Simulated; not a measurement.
# KPd7: one candidate of a structure search, part 2 of 4

Where does this trial cell of KPd7 go when cell and atoms are let free?

DFT PBE, scalar-relativistic, plane waves, PAW. Earlier steps stand in the parts before.

## (3) Rough relaxation on the coarse mesh

Contents of input.yaml:

```yaml
crystal:
  lattice:
    - [4.60948558, 0.0, 0.0]
    - [-2.30474279, 3.99193161, 0.0]
    - [0.0, 0.0, 7.6619296]
  atoms:
    - { symbol: K, position: [0.0, 0.0, 0.0] }
    - { symbol: Pd, position: [0.33333333, 0.66666667, 0.82530426] }
    - { symbol: Pd, position: [0.66666667, 0.33333333, 0.82530426] }
    - { symbol: Pd, position: [0.66666667, 0.33333333, 0.17469574] }
    - { symbol: Pd, position: [0.33333333, 0.66666667, 0.17469574] }
    - { symbol: Pd, position: [0.33333333, 0.66666667, 0.5] }
    - { symbol: Pd, position: [0.66666667, 0.33333333, 0.5] }
    - { symbol: Pd, position: [0.0, 0.0, 0.5] }
basis:
  ecutwfc: 420
kpoints:
  mp_grid: { grid: [6, 6, 2] }
hamiltonian:
  xc: pbe
scf:
  occupations: { method: gaussian, width: 0.1 }
  lower_state_search: "off"
output:
  forces: true
  stress: true
  eigenvalues: true
relax:
  adjacent_minimum: "off"
  f_tol: 0.04
  max_steps: 70
  cell: { stress_tol: 0.4 }
```

On the command line:

```
> dft run input.yaml --threads 1 --pin off --max-ram 2560MiB --backend cpu --events-out ev --progress --plain --runs-dir out
```

Log:

```text
Warning: RAYON_NUM_THREADS=1 ignored (pool sized by the plan → 1); use --threads N
Engine: dft, x86_64-unknown-linux-gnu
Pseudopotentials: kind: paw
Pseudopotential: K, paw, valence charge 9, recommended cutoff 420 eV (normal), K.paw
Pseudopotential: Pd, paw, valence charge 18, recommended cutoff 420 eV (normal), Pd.paw
Functional definition: PBE
  parameter kappa = 0.804
  parameter beta = 0.06672455060314922
  exchange = pbe_x(kappa = kappa, mu = beta*pi^2/3)
  correlation = pbe_c(beta = beta)
Crystal: 8 atoms, lattice volume = 140.985 Å³
Basis set: ecut = 420 eV, 2779 PW (Γ), exchange–correlation on 64×64×108 points (8 copies of the dense FFT grid, shifted against one another)
Bands: 81, of which v1, the nominal top of the filled ones, is band 68 counted from 1 (67 counted from 0)
Symmetry: 24 space group operations
Space group: P6/mmm (ITA 191), of the structure as read, at distance tolerance 5.2e-5 Å
k-points: 14 of 72
Non-local potential: K, projectors of the file, l = 0: 3, l = 1: 2, l = 2: 2
Non-local potential: Pd, projectors of the file, l = 0: 2, l = 1: 2, l = 2: 2, l = 3: 1
PAW form: soft (Blöchl's): semilocal exchange-correlation on the pseudo side does not see the compensation charge
PAW one-centre angular grid: K, 110 points (default); XC on 64 Gauss nodes
PAW one-centre angular grid: Pd, 590 points (default); XC on 64 Gauss nodes
Initial density: superposition of atomic densities (neutral atoms: chi_scale 0, normalization atom), corrected by the library's trained network
Initial wavefunctions: pseudopotential atomic-orbital guess
Functional: x = pbe(κ = 0.804, μ = 0.2195149727645171), c = pbe(β = 0.06672455060314922)
SCF iter   1: F=—  HF=-50344.037702 eV  |F-HF|=—  |Δ(HF+E_count)|=         —  Δρ=7.10e-3  dr2=1.18e-1  ethr=1.77e-3  ⟨swp⟩=5.4  Hψ=4116  notcnv=0  defer=10
preconditioner: auto → LDOS  [metal: Δε(μ)=0.010 eV  Ē_g=7.805 eV  σ=0.100 eV  W_gap=0.06  n_scr=36 (ndim 8)  ℏωp=27.4 eV  f_vac=0.012  D(μ)=14.31/eV (n_scr^D=196)  β→1.0]
SCF iter   2: F=—  HF=-50344.032945 eV  |F-HF|=—  |Δ(HF+E_count)|=   4.76e-3  Δρ=4.28e-3  dr2=1.84e-2  ethr=8.74e-5  ⟨swp⟩=1.0  Hψ=1316  notcnv=0  defer=27
SCF iter   3: F=—  HF=-50344.030907 eV  |F-HF|=—  |Δ(HF+E_count)|=   2.04e-3  Δρ=2.46e-3  dr2=1.00e-2  ethr=1.36e-5  ⟨swp⟩=2.1  Hψ=1774  notcnv=0  defer=27
SCF iter   4: F=—  HF=-50344.029654 eV  |F-HF|=—  |Δ(HF+E_count)|=   1.25e-3  Δρ=8.14e-4  dr2=1.75e-3  ethr=7.44e-6  ⟨swp⟩=1.6  Hψ=1371  notcnv=0  defer=27
SCF iter   5: F=—  HF=-50344.029562 eV  |F-HF|=—  |Δ(HF+E_count)|=   9.20e-5  Δρ=3.06e-4  dr2=2.06e-4  ethr=1.29e-6  ⟨swp⟩=1.1  Hψ=1057  notcnv=0  defer=27
SCF iter   6: F=—  HF=-50344.029534 eV  |F-HF|=—  |Δ(HF+E_count)|=   2.85e-5  Δρ=1.04e-4  dr2=2.51e-5  ethr=1.53e-7  ⟨swp⟩=2.1  Hψ=1397  notcnv=0  defer=27
SCF iter   7: F=—  HF=-50344.029510 eV  |F-HF|=—  |Δ(HF+E_count)|=   2.33e-5  Δρ=4.54e-5  dr2=4.24e-6  ethr=1.86e-8  ⟨swp⟩=2.3  Hψ=1495  notcnv=0  defer=27
SCF iter   8: F=—  HF=-50344.029510 eV  |F-HF|=—  |Δ(HF+E_count)|=   3.27e-7  Δρ=1.06e-5  dr2=2.45e-7  ethr=3.14e-9  ⟨swp⟩=2.1  Hψ=1384  notcnv=0  defer=27
SCF iter   9: F=-50344.029510 eV  HF=-50344.029510 eV  |F-HF|=2.68e-8  |Δ(HF+E_count)|=   1.79e-9  Δρ=4.24e-6  dr2=3.57e-8  ethr=7.41e-11  ⟨swp⟩=8.7  Hψ=4275  notcnv=0
SCF 1 converged in 9 iterations: F = -50344.029510 eV  dr2 = 3.57e-8
relax step   1: F+E_penalty+E_count = -50344.02951009 eV  Δ(F+E_penalty+E_count) = +0.000e0 eV  max|allowed force component| = 2.221e-1 eV/Å  Δτ_max = 0.0000 Å  P = +9.063 GPa  Ω = 140.985 Å³  (9 SCF iters, dr2 threshold 1.00e-7 eV, accepted)
Crystal: 8 atoms, lattice volume = 157.863 Å³
Basis set: ecut = 420 eV, 3069 PW (Γ), exchange–correlation on 64×64×108 points (8 copies of the dense FFT grid, shifted against one another)
Initial density: handed on by an earlier stage of this run
Initial wavefunctions: those handed on with the density
SCF iter   1: F=—  HF=-50344.605205 eV  |F-HF|=—  |Δ(HF+E_count)|=         —  Δρ=2.59e-2  dr2=4.29e0  ethr=3.10e-3  ⟨swp⟩=4.1  Hψ=3388  notcnv=0  defer=1
preconditioner: auto → LDOS  [metal: Δε(μ)=0.011 eV  Ē_g=7.390 eV  σ=0.100 eV  W_gap=0.06  n_scr=42 (ndim 8)  ℏωp=25.9 eV  f_vac=0.018  D(μ)=10.73/eV (n_scr^D=122)  β→1.0]
SCF iter   2: F=—  HF=-50344.563966 eV  |F-HF|=—  |Δ(HF+E_count)|=   4.12e-2  Δρ=3.06e-2  dr2=2.72e0  ethr=3.10e-3  ⟨swp⟩=2.1  Hψ=1440  notcnv=0  defer=71
SCF iter   3: F=—  HF=-50344.323736 eV  |F-HF|=—  |Δ(HF+E_count)|=   2.40e-1  Δρ=8.58e-3  dr2=1.44e-1  ethr=2.01e-3  ⟨swp⟩=2.0  Hψ=1182  notcnv=0  defer=71
SCF iter   4: F=—  HF=-50344.313471 eV  |F-HF|=—  |Δ(HF+E_count)|=   1.03e-2  Δρ=3.47e-3  dr2=2.94e-2  ethr=1.07e-4  ⟨swp⟩=1.6  Hψ=1339  notcnv=0  defer=69
SCF iter   5: F=—  HF=-50344.311683 eV  |F-HF|=—  |Δ(HF+E_count)|=   1.79e-3  Δρ=2.04e-3  dr2=1.19e-2  ethr=2.17e-5  ⟨swp⟩=1.0  Hψ=1063  notcnv=0  defer=69
SCF iter   6: F=—  HF=-50344.310591 eV  |F-HF|=—  |Δ(HF+E_count)|=   1.09e-3  Δρ=5.72e-4  dr2=6.68e-4  ethr=8.81e-6  ⟨swp⟩=1.3  Hψ=1097  notcnv=0  defer=69
SCF iter   7: F=—  HF=-50344.310582 eV  |F-HF|=—  |Δ(HF+E_count)|=   8.94e-6  Δρ=9.27e-5  dr2=9.01e-6  ethr=4.95e-7  ⟨swp⟩=1.9  Hψ=1329  notcnv=0  defer=69
SCF iter   8: F=—  HF=-50344.310587 eV  |F-HF|=—  |Δ(HF+E_count)|=   5.51e-6  Δρ=3.88e-5  dr2=3.72e-6  ethr=6.67e-9  ⟨swp⟩=2.1  Hψ=1576  notcnv=0  defer=69
SCF iter   9: F=-50344.310587 eV  HF=-50344.310587 eV  |F-HF|=2.63e-7  |Δ(HF+E_count)|=   2.48e-7  Δρ=1.40e-5  dr2=4.00e-7  ethr=5.93e-10  ⟨swp⟩=7.8  Hψ=4520  notcnv=0
SCF 2 converged in 9 iterations: F = -50344.310587 eV  dr2 = 4.00e-7
relax step   2: F+E_penalty+E_count = -50344.31058679 eV  Δ(F+E_penalty+E_count) = -2.811e-1 eV  max|allowed force component| = 2.150e-2 eV/Å  Δτ_max = 0.0092 Å  P = -2.717 GPa  Ω = 157.863 Å³  energy of the carried Pulay correction = -5.646e-3 eV  (9 SCF iters, dr2 threshold 8.00e-7 eV, accepted)
Crystal: 8 atoms, lattice volume = 153.702 Å³
Basis set: ecut = 420 eV, 2997 PW (Γ), exchange–correlation on 64×64×108 points (8 copies of the dense FFT grid, shifted against one another)
iter 1 solved again at ethr=2.16e-4 eV; its pass at ethr=3.10e-3 eV (dr2=2.92e-1 eV) is discarded
SCF iter   1: F=—  HF=-50344.375492 eV  |F-HF|=—  |Δ(HF+E_count)|=         —  Δρ=6.90e-3  dr2=2.86e-1  ethr=2.16e-4  ⟨swp⟩=1.9  Hψ=4517  notcnv=0
preconditioner: auto → LDOS  [metal: Δε(μ)=0.046 eV  Ē_g=7.380 eV  σ=0.100 eV  W_gap=0.24  n_scr=42 (ndim 8)  ℏωp=26.3 eV  f_vac=0.021  D(μ)=13.60/eV (n_scr^D=148)  β→1.0]
SCF iter   2: F=—  HF=-50344.363688 eV  |F-HF|=—  |Δ(HF+E_count)|=   1.18e-2  Δρ=5.06e-3  dr2=2.85e-2  ethr=2.12e-4  ⟨swp⟩=2.0  Hψ=1280  notcnv=0
SCF iter   3: F=—  HF=-50344.359010 eV  |F-HF|=—  |Δ(HF+E_count)|=   4.68e-3  Δρ=1.69e-3  dr2=1.69e-2  ethr=2.11e-5  ⟨swp⟩=2.0  Hψ=1611  notcnv=0
SCF iter   4: F=—  HF=-50344.358218 eV  |F-HF|=—  |Δ(HF+E_count)|=   7.92e-4  Δρ=8.88e-4  dr2=2.87e-3  ethr=1.26e-5  ⟨swp⟩=1.0  Hψ=1134  notcnv=0
SCF iter   5: F=—  HF=-50344.358079 eV  |F-HF|=—  |Δ(HF+E_count)|=   1.39e-4  Δρ=3.82e-4  dr2=3.70e-4  ethr=2.13e-6  ⟨swp⟩=1.0  Hψ=1147  notcnv=0
SCF iter   6: F=—  HF=-50344.358078 eV  |F-HF|=—  |Δ(HF+E_count)|=   4.75e-7  Δρ=1.44e-4  dr2=4.97e-5  ethr=2.74e-7  ⟨swp⟩=1.1  Hψ=1147  notcnv=0
SCF iter   7: F=—  HF=-50344.358075 eV  |F-HF|=—  |Δ(HF+E_count)|=   3.86e-6  Δρ=4.11e-5  dr2=4.00e-6  ethr=3.68e-8  ⟨swp⟩=2.4  Hψ=1562  notcnv=0
SCF iter   8: F=-50344.358074 eV  HF=-50344.358074 eV  |F-HF|=1.48e-7  |Δ(HF+E_count)|=   5.10e-7  Δρ=9.22e-6  dr2=2.09e-7  ethr=5.93e-10  ⟨swp⟩=5.2  Hψ=4238  notcnv=0
SCF 3 converged in 8 iterations: F = -50344.358074 eV  dr2 = 2.09e-7
relax step   3: F+E_penalty+E_count = -50344.35807393 eV  Δ(F+E_penalty+E_count) = -4.749e-2 eV  max|allowed force component| = 1.363e-3 eV/Å  Δτ_max = 0.0008 Å  P = -0.501 GPa  Ω = 153.702 Å³  energy of the carried Pulay correction = -4.314e-3 eV  (8 SCF iters, dr2 threshold 8.00e-7 eV, accepted)
Crystal: 8 atoms, lattice volume = 152.749 Å³
Basis set: ecut = 420 eV, 2973 PW (Γ), exchange–correlation on 64×64×108 points (8 copies of the dense FFT grid, shifted against one another)
iter 1 solved again at ethr=1.37e-5 eV; its pass at ethr=3.10e-3 eV (dr2=1.86e-2 eV) is discarded
SCF iter   1: F=—  HF=-50344.362083 eV  |F-HF|=—  |Δ(HF+E_count)|=         —  Δρ=1.91e-3  dr2=1.86e-2  ethr=1.37e-5  ⟨swp⟩=2.1  Hψ=4011  notcnv=0
preconditioner: auto → LDOS  [metal: Δε(μ)=0.031 eV  Ē_g=7.418 eV  σ=0.100 eV  W_gap=0.17  n_scr=36 (ndim 8)  ℏωp=26.4 eV  f_vac=0.019  D(μ)=13.36/eV (n_scr^D=148)  β→1.0]
SCF iter   2: F=—  HF=-50344.361471 eV  |F-HF|=—  |Δ(HF+E_count)|=   6.12e-4  Δρ=1.50e-3  dr2=2.67e-3  ethr=1.37e-5  ⟨swp⟩=1.9  Hψ=1376  notcnv=0
SCF iter   3: F=—  HF=-50344.360962 eV  |F-HF|=—  |Δ(HF+E_count)|=   5.09e-4  Δρ=4.16e-4  dr2=1.18e-3  ethr=1.98e-6  ⟨swp⟩=2.1  Hψ=1746  notcnv=0
SCF iter   4: F=—  HF=-50344.360918 eV  |F-HF|=—  |Δ(HF+E_count)|=   4.43e-5  Δρ=3.42e-4  dr2=4.72e-4  ethr=8.75e-7  ⟨swp⟩=1.0  Hψ=1134  notcnv=0
SCF iter   5: F=—  HF=-50344.360891 eV  |F-HF|=—  |Δ(HF+E_count)|=   2.65e-5  Δρ=1.12e-4  dr2=5.04e-5  ethr=3.49e-7  ⟨swp⟩=1.0  Hψ=1134  notcnv=0
SCF iter   6: F=—  HF=-50344.360888 eV  |F-HF|=—  |Δ(HF+E_count)|=   3.25e-6  Δρ=4.92e-5  dr2=6.04e-6  ethr=3.73e-8  ⟨swp⟩=1.0  Hψ=1134  notcnv=0
SCF iter   7: F=—  HF=-50344.360888 eV  |F-HF|=—  |Δ(HF+E_count)|=   4.66e-7  Δρ=1.90e-5  dr2=8.51e-7  ethr=4.48e-9  ⟨swp⟩=1.6  Hψ=1269  notcnv=0
SCF iter   8: F=-50344.360887 eV  HF=-50344.360887 eV  |F-HF|=2.64e-8  |Δ(HF+E_count)|=   9.53e-8  Δρ=4.38e-6  dr2=3.61e-8  ethr=5.93e-10  ⟨swp⟩=3.8  Hψ=3163  notcnv=0
SCF 4 converged in 8 iterations: F = -50344.360887 eV  dr2 = 3.61e-8
relax step   4: F+E_penalty+E_count = -50344.36088745 eV  Δ(F+E_penalty+E_count) = -2.814e-3 eV  max|allowed force component| = 3.067e-3 eV/Å  Δτ_max = 0.0018 Å  P = +0.078 GPa  Ω = 152.749 Å³  energy of the carried Pulay correction = -4.003e-3 eV  (8 SCF iters, dr2 threshold 8.00e-7 eV, accepted)
Initial wavefunctions: pseudopotential atomic-orbital guess (no wavefunctions were taken with the density)
iter 1 solved again at ethr=1.31e-7 eV; its pass at ethr=3.10e-3 eV (dr2=1.77e-4 eV) is discarded
SCF iter   1: F=—  HF=-50344.362069 eV  |F-HF|=—  |Δ(HF+E_count)|=         —  Δρ=4.04e-4  dr2=8.16e-6  ethr=1.31e-7  ⟨swp⟩=3.1  Hψ=6669  notcnv=0
preconditioner: auto → LDOS  [metal: Δε(μ)=0.023 eV  Ē_g=7.379 eV  σ=0.100 eV  W_gap=0.13  n_scr=36 (ndim 8)  ℏωp=26.4 eV  f_vac=0.019  D(μ)=13.54/eV (n_scr^D=148)  β→1.0]
SCF iter   2: F=—  HF=-50344.363621 eV  |F-HF|=—  |Δ(HF+E_count)|=   1.55e-3  Δρ=4.30e-5  dr2=1.94e-6  ethr=6.04e-9  ⟨swp⟩=2.1  Hψ=1997  notcnv=0
SCF iter   3: F=—  HF=-50344.363620 eV  |F-HF|=—  |Δ(HF+E_count)|=   4.44e-7  Δρ=2.79e-5  dr2=1.10e-6  ethr=1.43e-9  ⟨swp⟩=2.0  Hψ=2021  notcnv=0
SCF iter   4: F=—  HF=-50344.363620 eV  |F-HF|=—  |Δ(HF+E_count)|=   2.44e-8  Δρ=1.04e-5  dr2=1.47e-7  ethr=8.16e-10  ⟨swp⟩=2.4  Hψ=1544  notcnv=0
SCF iter   5: F=—  HF=-50344.363620 eV  |F-HF|=—  |Δ(HF+E_count)|=   3.10e-8  Δρ=2.39e-6  dr2=1.68e-8  ethr=1.09e-10  ⟨swp⟩=2.0  Hψ=1520  notcnv=0
SCF iter   6: F=-50344.363620 eV  HF=-50344.363620 eV  |F-HF|=1.06e-9  |Δ(HF+E_count)|=   2.30e-9  Δρ=8.57e-7  dr2=1.73e-9  ethr=3.79e-12  ⟨swp⟩=4.1  Hψ=3520  notcnv=0
SCF 5 converged in 6 iterations: F = -50344.363620 eV  dr2 = 1.73e-9
relax step   5: F+E_penalty+E_count = -50344.36362013 eV  Δ(F+E_penalty+E_count) = -2.733e-3 eV  max|allowed force component| = 3.219e-3 eV/Å  Δτ_max = 0.0000 Å  P = +0.059 GPa  Ω = 152.749 Å³  stress off target by 2.01e-1 GPa  SCF on the basis re-selected at this cell (its energy is not comparable with the rows above)  (6 SCF iters)
basis re-selected at this cell: Δ(F+E_penalty+E_count) = -2.733e-3 eV, ΔP = -0.019 GPa vs the last step (what re-selecting the basis moved, of the pressure what is left beyond the Pulay correction that the steps carried, after the strain that the cell walked since its last selection, with what the two solves' SCF thresholds leave and, on support functions, any second-order correction that the steps lacked; it is no measure of the basis error at this ecutwfc). This SCF's stress stands 2.01e-1 GPa from its target on what of the cell is left free (relax.cell.stress_tol is 4.00e-1 GPa) and its largest allowed force component is 3.22e-3 eV/Å (relax.f_tol is 4.00e-2 eV/Å): within both
SCF converged after 6 iterations
Free energy (F): -50344.363620 eV
Harris-Foulkes:  -50344.363620 eV  (|F-HF|=1.06e-9)
Internal energy: -50344.295922 eV  (E = F + TS)
E sigma→0 (E₀):  -50344.329771 eV
Entropy (-TS):   -0.067698 eV (-8.462 meV/atom)
Fermi energy:    13.519352 eV
--- Per-component energies (eV) ---
  E_band       = -1691.247452
  E_kinetic    = 3856.657348
  E_local      = -16965.957719  (includes V_loc(G=0)·N_el)
  E_nonlocal   = 1539.745442
  E_hartree    = 6931.412027
  E_xc         = -1310.993535
  E_vxc        = -1639.162164  (∫ρ·V_xc dr)
  E_paw        = -27039.796593  (= ΣΔE_a)
  E_vpaw       = -2345.356315  (= ΣTr[D̂ρ^β])
  E_aug_tail   = 0.001418  (compensation charges beyond the density's cutoff)
  E_ewald      = -17355.364310
  E_smearing   = -0.067698  (= −TS)
  E_closure    = 0.000000  (closes the sum)
  Σ components = -50344.363620   (vs F -50344.363620, Δ=0.00e0)
--- Forces (eV/Å), atoms counted from 1 ---
  atom   1  K      0.00000000    -0.00000000     0.00000000
  atom   2  Pd    -0.00000000    -0.00000000    -0.00321872
  atom   3  Pd    -0.00000000     0.00000000    -0.00321872
  atom   4  Pd     0.00000000     0.00000000     0.00321872
  atom   5  Pd     0.00000000    -0.00000000     0.00321872
  atom   6  Pd     0.00000000    -0.00000000     0.00000000
  atom   7  Pd     0.00000000     0.00000000    -0.00000000
  atom   8  Pd     0.00000000    -0.00000000     0.00000000
  max |Σ_I F_I| component: 1.79e-17 eV/Å
--- Stress (GPa, compression-positive) ---
       -0.011739      -0.000000       0.000000
       -0.000000      -0.011739      -0.000000
        0.000000      -0.000000       0.200529
  P = ⅓ Tr σ = 0.0590 GPa (0.590 kbar)
--- Band table (eV; the first three rows and the last of 14) ---
  k-point 0: bands = ["-70.3073", "-70.2725", "-69.9308", "-69.9246", "-69.9217", "-69.8970", "-69.8911", "-36.1552", "-36.1552", "-36.0471", "-36.0471", "-35.9994", "-35.9600", "-35.7669", "-35.7669", "-35.7590", "-35.7590", "-35.7502", "-35.7502", "-35.7100", "-35.6716", "-35.5940", "-35.5940", "-35.5873", "-35.5873", "-35.5674", "-35.5353", "-35.3555", "-15.6216", "0.7054", "0.7054", "0.7250", "8.1179", "9.3227", "10.1518", "10.2967", "10.3923", "10.3923", "10.4977", "10.4977", "10.5941", "10.9624", "10.9624", "10.9973", "10.9973", "11.0706", "11.0706", "11.3421", "11.3421", "11.6585", "11.6585", "11.6941", "11.6941", "11.8674", "11.8674", "11.8940", "11.8940", "12.1978", "12.2786", "12.3531", "12.3531", "12.5942", "12.5942", "12.8176", "12.8176", "12.8403", "13.0761", "13.3394", "13.4558", "13.4558", "18.0317", "18.0317", "20.1707", "20.3352", "20.8151", "21.1503", "21.2748", "21.2748", "21.4542", "21.5184", "21.5184"]
  k-point 1: bands = ["-70.3073", "-70.2725", "-69.9313", "-69.9242", "-69.9216", "-69.8976", "-69.8905", "-36.1552", "-36.1552", "-36.0471", "-36.0471", "-36.0123", "-35.9719", "-35.7675", "-35.7675", "-35.7584", "-35.7584", "-35.7502", "-35.7502", "-35.6403", "-35.6243", "-35.6053", "-35.5945", "-35.5945", "-35.5897", "-35.5869", "-35.5869", "-35.3555", "-15.6216", "0.7054", "0.7054", "0.7240", "8.3310", "9.5731", "9.9449", "10.0863", "10.0863", "10.4636", "10.6912", "10.8727", "10.8727", "10.9122", "10.9577", "10.9577", "10.9835", "10.9835", "11.1741", "11.1741", "11.2857", "11.2857", "11.4415", "11.6809", "11.6809", "11.8030", "11.8030", "11.8811", "11.8811", "12.0156", "12.0156", "12.0527", "12.0527", "12.5782", "12.5782", "12.8392", "12.8527", "12.8527", "13.2766", "13.2766", "14.3118", "14.4308", "17.9947", "18.4746", "18.4746", "20.4662", "20.4662", "20.8798", "20.8798", "20.9491", "21.0989", "21.1305", "21.5150"]
  k-point 2: bands = ["-70.3051", "-70.2745", "-69.9288", "-69.9226", "-69.9221", "-69.8990", "-69.8931", "-36.1750", "-36.1610", "-36.0237", "-36.0231", "-35.9970", "-35.9622", "-35.7703", "-35.7690", "-35.7621", "-35.7580", "-35.7534", "-35.7503", "-35.7077", "-35.6739", "-35.6029", "-35.5962", "-35.5907", "-35.5841", "-35.5654", "-35.5372", "-35.3558", "-15.6205", "0.6798", "0.7013", "0.7325", "8.4293", "9.4526", "10.1675", "10.1890", "10.2437", "10.2575", "10.3259", "10.4297", "10.5551", "10.6088", "10.6358", "11.0577", "11.0616", "11.0973", "11.1440", "11.2908", "11.4732", "11.5574", "11.5688", "11.6135", "11.7647", "11.9369", "11.9773", "12.0714", "12.2443", "12.2508", "12.2913", "12.5077", "12.5187", "12.6257", "12.8700", "12.8773", "13.0410", "13.0674", "13.2019", "13.3871", "13.4424", "13.4548", "16.8261", "17.6159", "19.0513", "19.0729", "19.9563", "20.2675", "20.4498", "20.5119", "20.7091", "21.8699", "22.0262"]
  k-point 13: bands = ["-70.2892", "-70.2892", "-69.9233", "-69.9145", "-69.9145", "-69.9073", "-69.9073", "-36.1735", "-36.1067", "-36.1067", "-35.9916", "-35.9916", "-35.9659", "-35.7860", "-35.7765", "-35.7764", "-35.7764", "-35.6814", "-35.6814", "-35.6729", "-35.6729", "-35.6226", "-35.6226", "-35.6070", "-35.6070", "-35.5759", "-35.5687", "-35.3567", "-15.6166", "0.6443", "0.6443", "0.7541", "9.4396", "9.4627", "9.4627", "9.6651", "10.2091", "10.2091", "10.2919", "10.4571", "10.4571", "10.5909", "10.8698", "10.8698", "10.9496", "10.9496", "11.1319", "11.1507", "11.1507", "11.4554", "11.9359", "11.9359", "11.9934", "12.0678", "12.0678", "12.3665", "12.8986", "12.8986", "13.0146", "13.1314", "13.1879", "13.2141", "13.2141", "13.2994", "13.2994", "13.3657", "13.3657", "13.5543", "13.6042", "13.9344", "14.3334", "14.3334", "15.4696", "18.2847", "18.2847", "18.4409", "18.4409", "19.1453", "20.4590", "22.0486", "22.0486"]
--- Relaxed structure (4 steps of the walk, 4 accepted, 1 SCFs on fresh bases) ---
  F+E_penalty+E_count = -50344.36362013 eV   max|allowed force component| = 3.219e-3 eV/Å   (the final SCF, on the basis selected at the relaxed cell)
  cell:  # Å, volume = 152.7486 Å³
    - [4.695995804708996, 3.867043654181702e-33, -5.343910635977903e-18]
    - [-2.347997902354498, 4.066851662943138, 2.67195531798895e-18]
    - [-8.882697727178629e-18, -2.8352241933997396e-33, 7.998180873130535]
  atoms:
    - { symbol: K, position: [1.685086751469485e-33, 2.0699106172059606e-34, 2.967364920549937e-67] }
    - { symbol: Pd, position: [0.33333333333333326, 0.6666666666666665, 0.8237582986954364] }
    - { symbol: Pd, position: [0.6666666666666666, 0.33333333333333326, 0.8237582986954364] }
    - { symbol: Pd, position: [0.6666666666666666, 0.33333333333333326, 0.1762417013045634] }
    - { symbol: Pd, position: [0.33333333333333326, 0.6666666666666665, 0.1762417013045634] }
    - { symbol: Pd, position: [0.33333333333333326, 0.6666666666666665, 0.4999999999999999] }
    - { symbol: Pd, position: [0.6666666666666666, 0.33333333333333326, 0.4999999999999999] }
    - { symbol: Pd, position: [3.851859888774472e-34, 1.240689975411767e-34, 0.4999999999999999] }
```

It took 28 s on 1 thread of INTEL XEON PLATINUM 8581C at 2.10GHz (Emerald Rapids), shared host; peak memory 0.54 GiB.

The steps of the relaxation:

```csv
step,E - E(step 1) (eV/cell),largest force component (eV/Å),pressure (GPa),volume (Å³)
1,0.0000,0.2221,9.06,140.99
2,-0.2811,0.0215,-2.72,157.86
3,-0.3286,0.0014,-0.50,153.70
4,-0.3314,0.0031,0.08,152.75
5,-0.3341,0.0032,0.06,152.75
```

Step 1 is the start. Step 5 repeats the geometry before it on a plane-wave basis chosen anew for that cell, so its energy need not be comparable with the rows above.

|  | before | after | change |
| --- | --- | --- | --- |
| a (Å) | 4.609 | 4.696 | +1.9 % |
| b (Å) | 4.609 | 4.696 | +1.9 % |
| c (Å) | 7.662 | 7.998 | +4.4 % |
| volume (Å³/atom) | 17.62 | 19.09 | +8.3 % |
| shortest distance (Å) | 2.492 | 2.589 | +3.9 % |
| space group (0.01 Å) | P6/mmm | P6/mmm | same |

The run keeps the 24 symmetry operations of the start, so it could not have lowered the symmetry.

(Part 2 of 4 ends here.)
